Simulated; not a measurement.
**RbAu3: a trial structure relaxed**

Where does RbAu3 go from the start given, Cu3Au (L1_2) type (Pm-3m, No. 221)?

Method: DFT PBE, scalar-relativistic, plane waves, PAW.

## (1) The structure to begin with

It takes space group Pm-3m (No. 221, cubic). The conventional cell has a = 4.549 Å, b = 4.549 Å, c = 4.549 Å, α = 90.00°, β = 90.00°, γ = 90.00°. Around Rb (site symmetry m-3m) lie 12 Au at 3.22 Å. Au (site symmetry 4/mmm) has 4 Rb at 3.22 Å and 8 Au at 3.22 Å as nearest neighbours.

Coordinates:

```
CELL_PARAMETERS angstrom
4.54856 0.00000 0.00000
0.00000 4.54856 0.00000
0.00000 0.00000 4.54856
ATOMIC_POSITIONS crystal
Rb 0.00000 0.00000 0.00000
Au 0.00000 0.50000 0.50000
Au 0.50000 0.00000 0.50000
Au 0.50000 0.50000 0.00000
```

## (2) Quick check of gap, pressure and forces

Input file input.yaml:

```yaml
crystal:
  lattice:
    - [4.5485574424, 0.0, 0.0]
    - [0.0, 4.5485574424, 0.0]
    - [0.0, 0.0, 4.5485574424]
  atoms:
    - { symbol: Rb, position: [0.0, 0.0, 0.0] }
    - { symbol: Au, position: [0.0, 0.5, 0.5] }
    - { symbol: Au, position: [0.5, 0.0, 0.5] }
    - { symbol: Au, position: [0.5, 0.5, 0.0] }
basis:
  ecutwfc: 420
kpoints:
  mp_grid: { grid: [4, 4, 4] }
hamiltonian:
  xc: pbe
scf:
  occupations: { method: gaussian, width: 0.1 }
  lower_state_search: "off"
output:
  forces: true
  stress: true
  eigenvalues: true
```

Command:

```
dft run input.yaml --threads 1 --pin off --max-ram 2560MiB --backend cpu --events-out ev --progress --plain --runs-dir out
```

Standard output, cut to the lines that bear on the results:

```text
Warning: RAYON_NUM_THREADS=1 ignored (pool sized by the plan → 1); use --threads N
[...]
Pseudopotentials: kind: paw
Pseudopotential: Rb, paw, valence charge 9, recommended cutoff 420 eV (normal), Rb.paw
Pseudopotential: Au, paw, valence charge 19, recommended cutoff 420 eV (normal), Au.paw
Functional definition: PBE
[...]
Crystal: 4 atoms, lattice volume = 94.107 Å³
Basis set: ecut = 420 eV, 1839 PW (Γ), exchange–correlation on 64×64×64 points (8 copies of the dense FFT grid, shifted against one another)
Bands: 40, of which v1, the nominal top of the filled ones, is band 33 counted from 1 (32 counted from 0)
Symmetry: 48 space group operations
Space group: Pm-3m (ITA 221), of the structure as read, at distance tolerance 4.5e-5 Å
k-points: 10 of 64
[...]
SCF iter   1: F=—  HF=-42714.153629 eV  |F-HF|=—  |Δ(HF+E_count)|=         —  Δρ=3.26e-3  dr2=8.70e-3  ethr=1.77e-3  ⟨swp⟩=6.7  Hψ=1639  notcnv=0  defer=4
[...]
SCF iter   7: F=-42714.152356 eV  HF=-42714.152356 eV  |F-HF|=1.14e-9  |Δ(HF+E_count)|=   3.09e-8  Δρ=2.14e-6  dr2=4.28e-9  ethr=1.52e-10  ⟨swp⟩=9.6  Hψ=1649  notcnv=0
[...]
SCF converged after 7 iterations
Free energy (F): -42714.152356 eV
[...]
E sigma→0 (E₀):  -42714.145425 eV
Entropy (-TS):   -0.013862 eV (-3.466 meV/atom)
Fermi energy:    12.726269 eV
[...]
--- Forces (eV/Å), atoms counted from 1 ---
  atom   1  Rb     0.00000000    -0.00000000    -0.00000000
  atom   2  Au     0.00000000    -0.00000000    -0.00000000
  atom   3  Au     0.00000000    -0.00000000     0.00000000
  atom   4  Au     0.00000000    -0.00000000    -0.00000000
[...]
--- Stress (GPa, compression-positive) ---
       -0.157232      -0.000000       0.000000
        0.000000      -0.157232       0.000000
        0.000000       0.000000      -0.157232
  P = ⅓ Tr σ = -0.1572 GPa (-1.572 kbar)
--- Band table (eV; the first three rows and the last of 10) ---
[...]
```

Wall time 1.3 s (1 thread of Intel Xeon 6975P-C (Granite Rapids), shared host); peak memory 0.39 GiB.

The probe gives pressure -0.2 GPa, largest force 0.00 eV/Å, gap on this mesh none (metal). By this gap the next run takes a mesh of 10×10×10.

## (3) Relaxing cell and atoms

Changes to input.yaml since step 2:

```diff
@@ -13,3 +13,3 @@
 kpoints:
-  mp_grid: { grid: [4, 4, 4] }
+  mp_grid: { grid: [10, 10, 10] }
 hamiltonian:
@@ -18,3 +18,2 @@
   occupations: { method: gaussian, width: 0.1 }
-  lower_state_search: "off"
 output:
@@ -23 +22,6 @@
   eigenvalues: true
+relax:
+  adjacent_minimum: "off"
+  f_tol: 0.01
+  max_steps: 80
+  cell: { stress_tol: 0.05 }
```

Command:

```
dft run input.yaml --threads 1 --pin off --max-ram 2560MiB --backend cpu --events-out ev --progress --plain --runs-dir out
```

Standard output, cut to the lines that bear on the results:

```text
Warning: RAYON_NUM_THREADS=1 ignored (pool sized by the plan → 1); use --threads N
[...]
Pseudopotentials: kind: paw
Pseudopotential: Rb, paw, valence charge 9, recommended cutoff 420 eV (normal), Rb.paw
Pseudopotential: Au, paw, valence charge 19, recommended cutoff 420 eV (normal), Au.paw
Functional definition: PBE
[...]
Crystal: 4 atoms, lattice volume = 94.107 Å³
Basis set: ecut = 420 eV, 1839 PW (Γ), exchange–correlation on 64×64×64 points (8 copies of the dense FFT grid, shifted against one another)
Bands: 40, of which v1, the nominal top of the filled ones, is band 33 counted from 1 (32 counted from 0)
Symmetry: 48 space group operations
Space group: Pm-3m (ITA 221), of the structure as read, at distance tolerance 4.5e-5 Å
k-points: 56 of 1000
[...]
SCF iter   1: F=—  HF=-42714.277458 eV  |F-HF|=—  |Δ(HF+E_count)|=         —  Δρ=2.68e-3  dr2=6.22e-3  ethr=1.77e-3  ⟨swp⟩=6.4  Hψ=9090  notcnv=0  defer=18
[...]
  atom   4  Au    -0.00000000     0.00000000    -0.00000000
[...]
--- Stress (GPa, compression-positive) ---
        0.012462      -0.000000      -0.000000
       -0.000000       0.012462       0.000000
       -0.000000       0.000000       0.012462
  P = ⅓ Tr σ = 0.0125 GPa (0.125 kbar)
--- Band table (eV; the first three rows and the last of 56) ---
[...]
--- Relaxed structure (2 steps of the walk, 2 accepted, 1 SCFs on fresh bases) ---
  F+E_penalty+E_count = -42714.27770250 eV   max|allowed force component| = 1.344e-29 eV/Å   (the final SCF, on the basis selected at the relaxed cell)
  cell:  # Å, volume = 93.5942 Å³
    - [4.540283900414514, 6.419766481290786e-35, 0.0]
    - [0.0, 4.540283900414514, 4.814824860968089e-35]
    - [-6.419766481290786e-35, 4.814824860968089e-35, 4.540283900414514]
  atoms:
    - { symbol: Rb, position: [-1.2680413562044391e-36, 3.0322728083149633e-37, 5.513223287845387e-38] }
    - { symbol: Au, position: [4.961900959060851e-37, 0.5, 0.5] }
    - { symbol: Au, position: [0.5, -6.681911775230489e-52, 0.5] }
    - { symbol: Au, position: [0.5, 0.5, 5.513223287845479e-38] }
```

Run time: 21 s. Hardware: 1 thread of Intel Xeon 6975P-C (Granite Rapids), shared host; peak memory 0.51 GiB.

Step by step:

```csv
step,E - E(step 1) (eV/cell),largest force component (eV/Å),pressure (GPa),volume (Å³)
1,0.0000,0.0000,-0.22,94.11
2,-0.0004,0.0000,0.01,93.59
3,-0.0003,0.0000,0.01,93.59
```

Step 1 is the start. Step 3 repeats the geometry before it on a plane-wave basis chosen anew for that cell, so its energy need not be comparable with the rows above.

|  | before | after | change |
| --- | --- | --- | --- |
| a (Å) | 4.549 | 4.540 | -0.2 % |
| b (Å) | 4.549 | 4.540 | -0.2 % |
| c (Å) | 4.549 | 4.540 | -0.2 % |
| volume (Å³/atom) | 23.53 | 23.40 | -0.5 % |
| shortest distance (Å) | 3.216 | 3.210 | -0.2 % |
| space group (0.01 Å) | Pm-3m | Pm-3m | same |

The run keeps the 48 symmetry operations of the start, so it could not have lowered the symmetry.

## (4) Changing settings: xc pbesol, occupations.method fermi_dirac, occupations.width 0.15, ecutwfc left out

Input file input.yaml:

```yaml
crystal:
  lattice:
    - [4.5402839004, 0.0, 0.0]
    - [0.0, 4.5402839004, 0.0]
    - [0.0, 0.0, 4.5402839004]
  atoms:
    - { symbol: Rb, position: [0.0, 0.0, 0.0] }
    - { symbol: Au, position: [0.0, 0.5, 0.5] }
    - { symbol: Au, position: [0.5, 0.0, 0.5] }
    - { symbol: Au, position: [0.5, 0.5, 0.0] }
kpoints:
  mp_grid: { grid: [10, 10, 10] }
hamiltonian:
  xc: pbesol
scf:
  occupations: { method: fermi_dirac, width: 0.15 }
output:
  forces: true
  eigenvalues: true
  stress: true
```

Command:

```
dft run input.yaml --threads 1 --pin off --max-ram 2560MiB --backend cpu --events-out ev --progress --plain --runs-dir out
```

Standard output, cut to the lines that bear on the results:

```text
Warning: RAYON_NUM_THREADS=1 ignored (pool sized by the plan → 1); use --threads N
band count auto-derived: 41 (N_el = 66.0; filled up to band 33; 40 by the electrons, moments and atoms)
[...]
Pseudopotentials: kind: paw
Pseudopotential: Rb, paw, valence charge 9, recommended cutoff 420 eV (normal), Rb.paw
Pseudopotential: Au, paw, valence charge 19, recommended cutoff 420 eV (normal), Au.paw
Functional definition: PBEsol
[...]
Crystal: 4 atoms, lattice volume = 93.594 Å³
Basis set: ecut = 420 eV, 1839 PW (Γ), exchange–correlation on 64×64×64 points (8 copies of the dense FFT grid, shifted against one another)
Bands: 41, of which v1, the nominal top of the filled ones, is band 33 counted from 1 (32 counted from 0)
Symmetry: 48 space group operations
Space group: Pm-3m (ITA 221), of the structure as read, at distance tolerance 4.5e-5 Å
k-points: 56 of 1000
[...]
SCF iter   1: F=—  HF=-42236.892917 eV  |F-HF|=—  |Δ(HF+E_count)|=         —  Δρ=6.99e-3  dr2=5.54e-2  ethr=1.77e-3  ⟨swp⟩=6.6  Hψ=9520  notcnv=0  defer=12
[...]
SCF iter   7: F=-42236.878108 eV  HF=-42236.878108 eV  |F-HF|=2.95e-8  |Δ(HF+E_count)|=   2.37e-7  Δρ=7.25e-6  dr2=7.33e-8  ethr=1.52e-10  ⟨swp⟩=6.6  Hψ=11439  notcnv=0
[...]
SCF converged after 7 iterations
Free energy (F): -42236.878108 eV
[...]
E sigma→0 (E₀):  -42236.816267 eV
Entropy (-TS):   -0.123683 eV (-30.921 meV/atom)
Fermi energy:    12.595248 eV
[...]
--- Forces (eV/Å), atoms counted from 1 ---
  atom   1  Rb    -0.00000000     0.00000000    -0.00000000
  atom   2  Au     0.00000000    -0.00000000     0.00000000
  atom   3  Au     0.00000000    -0.00000000     0.00000000
  atom   4  Au     0.00000000    -0.00000000    -0.00000000
[...]
--- Stress (GPa, compression-positive) ---
       -4.633492       0.000000       0.000000
       -0.000000      -4.633492       0.000000
        0.000000       0.000000      -4.633492
  P = ⅓ Tr σ = -4.6335 GPa (-46.335 kbar)
--- Band table (eV; the first three rows and the last of 56) ---
[...]
```

Run time: 5.9 s. Hardware: 1 thread of Intel Xeon 6975P-C (Granite Rapids), shared host; peak memory 0.49 GiB.

```
    run     ending   energy change  pressure (GPa)  gap (eV)  force (eV/Å)  cycles   time
 step 3  converged               -             0.0      0.00          0.00       -   21 s
variant  converged  not comparable            -4.6      0.00          0.00       7  5.9 s
```

A change of functional puts the total energy on another scale; the pressure goes from 0.0 to -4.6 GPa. The smearing changed too.

## (5) Stability test: the unmoved cell on a coarse mesh

Input file input.yaml:

```yaml
crystal:
  lattice:
    - [4.5402839004, 0.0, 0.0]
    - [0.0, 4.5402839004, 0.0]
    - [0.0, 0.0, 9.0805678008]
  atoms:
    - { symbol: Rb, position: [1.0, 0.0, 0.0] }
    - { symbol: Rb, position: [1.0, 0.0, 0.5] }
    - { symbol: Au, position: [0.0, 0.5, 0.25] }
    - { symbol: Au, position: [0.0, 0.5, 0.75] }
    - { symbol: Au, position: [0.5, 1.0, 0.25] }
    - { symbol: Au, position: [0.5, 0.0, 0.75] }
    - { symbol: Au, position: [0.5, 0.5, 0.0] }
    - { symbol: Au, position: [0.5, 0.5, 0.5] }
basis:
  ecutwfc: 420
kpoints:
  mp_grid: { grid: [6, 6, 4] }
hamiltonian:
  xc: pbe
scf:
  occupations: { method: gaussian, width: 0.1 }
output:
  forces: true
  stress: true
  eigenvalues: true
```

Command:

```
dft run input.yaml --threads 1 --pin off --max-ram 2560MiB --backend cpu --events-out ev --progress --plain --runs-dir out
```

Standard output, cut to the lines that bear on the results:

```text
Warning: RAYON_NUM_THREADS=1 ignored (pool sized by the plan → 1); use --threads N
[...]
Pseudopotentials: kind: paw
Pseudopotential: Rb, paw, valence charge 9, recommended cutoff 420 eV (normal), Rb.paw
Pseudopotential: Au, paw, valence charge 19, recommended cutoff 420 eV (normal), Au.paw
Functional definition: PBE
[...]
Crystal: 8 atoms, lattice volume = 187.188 Å³
Basis set: ecut = 420 eV, 3679 PW (Γ), exchange–correlation on 64×64×128 points (8 copies of the dense FFT grid, shifted against one another)
Bands: 80, of which v1, the nominal top of the filled ones, is band 66 counted from 1 (65 counted from 0)
Symmetry: 32 space group operations
Space group: Pm-3m (ITA 221), of the structure as read, at distance tolerance 5.7e-5 Å
k-points: 30 of 144
[...]
SCF iter   1: F=—  HF=-85428.573224 eV  |F-HF|=—  |Δ(HF+E_count)|=         —  Δρ=2.75e-3  dr2=1.31e-2  ethr=1.77e-3  ⟨swp⟩=6.3  Hψ=9161  notcnv=0  defer=72
[...]
SCF converged after 7 iterations
Free energy (F): -85428.571525 eV
[...]
E sigma→0 (E₀):  -85428.559728 eV
Entropy (-TS):   -0.023594 eV (-2.949 meV/atom)
Fermi energy:    12.829198 eV
[...]
--- Forces (eV/Å), atoms counted from 1 ---
  atom   1  Rb    -0.00000000    -0.00000000     0.00000000
  atom   2  Rb    -0.00000000    -0.00000000     0.00000000
  atom   3  Au     0.00000000     0.00000000     0.00000000
  atom   4  Au     0.00000000     0.00000000     0.00000000
  atom   5  Au     0.00000000     0.00000000     0.00000000
  atom   6  Au     0.00000000     0.00000000     0.00000000
  atom   7  Au     0.00000000     0.00000000     0.00000000
  atom   8  Au     0.00000000     0.00000000     0.00000000
[...]
--- Stress (GPa, compression-positive) ---
       -0.088010       0.000000       0.000000
        0.000000      -0.088010       0.000000
        0.000000       0.000000       0.168357
  P = ⅓ Tr σ = -0.0026 GPa (-0.026 kbar)
--- Band table (eV; the first three rows and the last of 30) ---
[...]
```

It took 10 s on 1 thread of Intel Xeon 6975P-C (Granite Rapids), shared host; peak memory 0.66 GiB.

The cell is 2 times the relaxed one, so that distortions of longer period can show.

(Part 1 of 2 ends here.)
